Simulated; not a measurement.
# Sc3Re: what a guessed cell relaxes into, part 4 of 4

The task: take a trial cell of Sc3Re to zero force and stress.

DFT PBE, scalar-relativistic, plane waves, PAW. The steps go on from the part before.

## (7) Variant: ecutwfc 250 eV, mp_grid.grid [8, 8, 11]

File input.yaml:

```yaml
crystal:
  lattice:
    - [5.7673172667, 0.0, 0.0]
    - [-2.8836586333, 4.9946432646, 0.0]
    - [0.0, 0.0, 2.8178567024]
  atoms:
    - { symbol: Sc, position: [0.5, 0.0, 0.5] }
    - { symbol: Sc, position: [0.0, 0.5, 0.5] }
    - { symbol: Sc, position: [0.5, 0.5, 0.5] }
    - { symbol: Re, position: [0.0, 0.0, 0.5] }
basis:
  ecutwfc: "250 eV"
kpoints:
  mp_grid: { grid: [8, 8, 11] }
hamiltonian:
  xc: pbe
scf:
  occupations: { method: gaussian, width: 0.1 }
output:
  forces: true
  eigenvalues: true
  stress: true
relax:
  adjacent_minimum: "off"
  f_tol: 0.01
  max_steps: 80
  cell: { stress_tol: 0.05 }
```

Started as:

```sh
$ dft run input.yaml --threads 1 --pin off --max-ram 2560MiB --backend cpu --events-out ev --progress --plain --runs-dir out
```

What it wrote (excerpt; [...] marks lines left out):

```text
Warning: basis.ecutwfc = 250 eV is below the records' recommended 420 eV, and the density's cutoff is lower with it unless basis.ecutrho_ratio is high enough to keep the records' density cutoff: compare with a run at a higher cutoff
Warning: RAYON_NUM_THREADS=1 ignored (pool sized by the plan → 1); use --threads N
[...]
Pseudopotentials: kind: paw
Pseudopotential: Sc, paw, valence charge 11, recommended cutoff 420 eV (normal), Sc.paw
Pseudopotential: Re, paw, valence charge 15, recommended cutoff 420 eV (normal), Re.paw
Functional definition: PBE
[...]
  F+E_penalty+E_count = -17271.79641921 eV   max|allowed force component| = 5.890e-29 eV/Å   (the final SCF, on the basis selected at the relaxed cell)
  cell:  # Å, volume = 80.7523 Å³
    - [5.764046995049717, -2.885122437377573e-11, 0.0]
    - [-2.8820234974998726, 4.991811126334837, 0.0]
    - [0.0, 0.0, 2.806526382142837]
  atoms:
    - { symbol: Sc, position: [0.4999999999999999, 0.0, 0.49999999999999994] }
    - { symbol: Sc, position: [-2.7755575615628914e-17, 0.4999999999999999, 0.49999999999999994] }
    - { symbol: Sc, position: [0.5, 0.49999999999999994, 0.49999999999999994] }
    - { symbol: Re, position: [1.2906085712204179e-36, 2.1464012365883827e-36, 0.49999999999999994] }
```

Run time: 41 s. Hardware: 1 thread of Arm Neoverse V2, shared host; peak memory 0.35 GiB.

| run | ending | energy change | pressure (GPa) | gap (eV) | force (eV/Å) | cycles | time |
| --- | --- | --- | --- | --- | --- | --- | --- |
| step 6 | converged | 0 | 0.0 | 0.00 | 0.00 | - | 1.8 min |
| variant | converged | +479.3 meV/atom | 0.0 | 0.00 | 0.00 | - | 41 s |

Changing the cutoff and k-point mesh moves the energy by +479.3 meV/atom, and the final volume goes from 81.18 to 80.75 Å³. More than one kind of setting changed, and this run alone doesn't tell their shares apart. The log warns that the cutoff is under what these potentials recommend, so the shift holds truncation error. These settings are too coarse to quote as the system's properties.

## (8) Results

What follows sums up all 4 parts. Changes of volume or cell count from the first structure of part 1.

| quantity | value |
| --- | --- |
| symmetry at the end (tolerance 0.05 Å) | space group P6/mmm (No. 191) |
| conventional cell | a = 5.782 Å, b = 5.782 Å, c = 2.804 Å, α = 90.00°, β = 90.00°, γ = 120.00° |
| volume | 20.30 Å³/atom |
| energy over the elements | +0.45 eV/atom |
| gap on the mesh | none (metal) |

The space group P6/mmm (No. 191) is kept, and the volume per atom grows by 8.3 % from the first guess. With a positive formation energy it can't be a ground state. No finished test with a distortion of lower symmetry is shown, so the end may be a saddle point. The runs treat Re without spin-orbit coupling. Other magnetic orders were not searched.
